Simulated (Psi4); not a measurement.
# AsH2 (SMILES [AsH2]) at UHF/STO-3G

What is the vertical ionisation energy of AsH2 at UHF/STO-3G? 

The results are computed with Psi4 1.11.

4 further runs of the same task are left out: 3 that didn't finish, 1 set aside as unsound or not needed.

## (1) The molecule

AsH2: 3 atoms, total charge 0, spin state doublet. SMILES: `[AsH2]`. Geometry: relaxed at PBE0-D4/def2-TZVP.

Bond lengths: As1–H2 1.526 Å, As1–H3 1.526 Å. Angles: H2–As1–H3 90.7°.

## (2) Energy and gradient at UHF/STO-3G

Input file run.py:

```python
import psi4

psi4.set_memory('2200 MB')
psi4.set_num_threads(1)
psi4.set_output_file('ash2.out', False)

molecule = psi4.geometry("""
0 2
As    -0.573310     0.327430    -0.274790
H      0.680410     0.795730     0.459110
H     -0.107090    -1.123160    -0.184320
units angstrom
symmetry c1
""")

psi4.set_options({
    'reference': 'uhf',
    'puream': True,
    'e_convergence': 1e-09,
    'd_convergence': 1e-08,
    'scf_type': 'pk',
    'maxiter': 100,
})

e_tot, wfn = psi4.gradient("scf/STO-3G", return_wfn=True)
psi4.oeprop(wfn, "DIPOLE", "WIBERG_LOWDIN_INDICES", "MAYER_INDICES", title="SCF")
print('gradient / Eh bohr^-1')
print(e_tot.np.round(6))
print(f'energy = {wfn.energy():.10f} Eh')
```

Started as:

```sh
$ python run.py
```

ash2.out, shortened:

```text
[...]
  Running in c1 symmetry.
[...]
  Nuclear repulsion =   23.125517239658073
[...]
  Multiplicity = 2
[...]
  Nalpha       = 18
  Nbeta        = 17
[...]
    Number of basis functions: 20
[...]
   @UHF iter   1: -2210.23201465305692   -2.91366e+00   2.28067e-02 ADIIS/DIIS
[...]
   @UHF iter   9: -2210.40899639461395   -2.04636e-11   9.69242e-09 DIIS
[...]
   @S^2 Observed:                7.585862554E-01
[...]
    Orbital Energies [Eh]
    ---------------------
    Alpha Occupied:
       1A   -427.542673     2A    -54.418421     3A    -49.319019
       4A    -49.315802     5A    -49.314837     6A     -7.291777
       7A     -5.235282     8A     -5.227572     9A     -5.222688
      10A     -1.104164    11A     -1.103928    12A     -1.100396
      13A     -1.099257    14A     -1.097652    15A     -0.736853
      16A     -0.424193    17A     -0.322540    18A     -0.268236
    Alpha Virtual:
      19A      0.408108    20A      0.517599
    Beta Occupied:
[...]
  @UHF Final Energy: -2210.40899639461395
   => Energetics <=
    Nuclear Repulsion Energy =             23.1255172396580733
    One-Electron Energy =               -3147.2369333929636923
    Two-Electron Energy =                 913.7024197586915761
    Total Energy =                      -2210.4089963946139505
  UHF NO Occupations:
  HONO-2 :   16  A 1.9979073
  HONO-1 :   17  A 1.9977950
[...]
  -Total Gradient:
     Atom            X                  Y                   Z
    ------   -----------------  -----------------  -----------------
       1       -0.039049425726     0.020237842703    -0.000000000000
       2        0.028759197864     0.007704906138     0.000000000000
       3        0.010290227867    -0.027942748843    -0.000000000000
[...]
 Multipole Moments:
 ------------------------------------------------------------------------------------
     Multipole            Electronic (a.u.)      Nuclear  (a.u.)        Total (a.u.)
 ------------------------------------------------------------------------------------
 L = 1.  Multiply by 2.5417464519 to convert [e a0] to [Debye]
 Dipole X            :         -1.6715232            1.9492763            0.2777531
 Dipole Y            :          0.8661658           -1.0100898           -0.1439239
 Dipole Z            :          0.0000000           -0.0000000            0.0000000
 Magnitude           :                                                    0.3128272
[...]
```

The script printed:

```text
gradient / Eh bohr^-1
[[-0.039049  0.020238 -0.      ]
 [ 0.028759  0.007705  0.      ]
 [ 0.01029  -0.027943 -0.      ]]
energy = -2210.4089963946 Eh
```

Wall time 5.4 s (1 thread of Intel Xeon at 2.50GHz (Skylake/Cascade Lake), shared host); peak memory 0.19 GiB.

## (3) The singlet cation, same level

Input file calc.dat:

```
memory 2.2 GB

molecule geom {
  1 1
  As    -0.573310     0.327430    -0.274790
  H      0.680410     0.795730     0.459110
  H     -0.107090    -1.123160    -0.184320
  symmetry c1
  no_reorient
  no_com
}

set reference rhf
set puream true
set e_convergence 1e-09
set d_convergence 1e-08
set scf_type pk

energy_value, wavefunction = gradient("hf/STO-3G", return_wfn=True)
oeprop(wavefunction, "LOWDIN_CHARGES", "WIBERG_LOWDIN_INDICES", "MULLIKEN_CHARGES")
```

Started as:

```sh
$ psi4 calc.dat calc.out -n 1
```

calc.out, shortened:

```text
[...]
  Running in c1 symmetry.
[...]
  Nuclear repulsion =   23.125517239658080
[...]
  Multiplicity = 1
[...]
  Nalpha       = 17
  Nbeta        = 17
[...]
    Number of basis functions: 20
[...]
   @RHF iter   1: -2210.05213942422779   -2.73379e+00   2.03140e-02 DIIS/ADIIS
[...]
   @RHF iter   8: -2210.15497920912958    1.81899e-12   2.61074e-09 DIIS
[...]
  @RHF Final Energy: -2210.15497920912958
   => Energetics <=
    Nuclear Repulsion Energy =             23.1255172396580804
    One-Electron Energy =               -3131.5980769390143905
    Two-Electron Energy =                 898.3175804902261916
    Total Energy =                      -2210.1549792091300333
[...]
 Multipole Moments:
 ------------------------------------------------------------------------------------
     Multipole            Electronic (a.u.)      Nuclear  (a.u.)        Total (a.u.)
 ------------------------------------------------------------------------------------
 L = 1.  Multiply by 2.5417464519 to convert [e a0] to [Debye]
 Dipole X            :         34.1978619          -34.6687454           -0.4708835
 Dipole Y            :        -19.5311629           19.8000968            0.2689339
 Dipole Z            :         16.3911927          -16.6168909           -0.2256983
 Magnitude           :                                                    0.5873640
[...]
  -Total Gradient:
     Atom            X                  Y                   Z
    ------   -----------------  -----------------  -----------------
       1       -0.023557672134     0.013457373224    -0.011290876917
       2        0.015122749401     0.001422813135     0.008377981709
       3        0.008434922860    -0.014880186372     0.002912895261
[...]
  Mulliken Charges: (a.u.)
   Center  Symbol    Alpha    Beta     Spin     Total
       1    AS    16.02936 16.02936  0.00000  0.94129
       2     H     0.48532  0.48532  0.00000  0.02935
       3     H     0.48532  0.48532  0.00000  0.02936
   Total alpha = 17.00000, Total beta = 17.00000, Total charge =  1.00000
  Lowdin Charges: (a.u.)
   Center  Symbol    Alpha    Beta     Spin     Total
       1    AS    15.99986 15.99986  0.00000  1.00029
       2     H     0.50007  0.50007  0.00000 -0.00015
       3     H     0.50007  0.50007  0.00000 -0.00014
[...]
```

Run time: 5.1 s. Hardware: 1 thread of Intel Xeon at 2.50GHz (Skylake/Cascade Lake), shared host; peak memory 0.19 GiB.

## (4) What came out

Level: UHF/STO-3G.

| quantity | value |
| --- | --- |
| doublet AsH2: total energy | -2210.40900 Eh |
| doublet AsH2: dipole moment | 0.80 D |
| doublet AsH2: HOMO energy (highest over α and β) | -7.30 eV |
| doublet AsH2: LUMO energy (lowest over α and β) | 5.30 eV |
| doublet AsH2: ⟨S²⟩ | 0.759 |
| doublet AsH2: largest force on an atom | 2.262 eV/Å |
| singlet cation: total energy | -2210.15498 Eh |
| singlet cation: HOMO energy | -17.63 eV |
| singlet cation: LUMO energy | -6.52 eV |
| singlet cation: HOMO–LUMO gap | 11.11 eV |
| singlet cation: largest force on an atom | 1.511 eV/Å |
| vertical ionisation energy (to the singlet cation) | 6.912 eV |

In words: The vertical ionisation energy comes to 6.91 eV (667 kJ/mol). The largest force (doublet AsH2) is 2.26 eV/Å: the shape isn't a stationary point for this species at this level. Only the singlet of the ionised species was computed; a triplet could lie lower. In a minimal basis such a difference can be off by several eV, whatever the method.
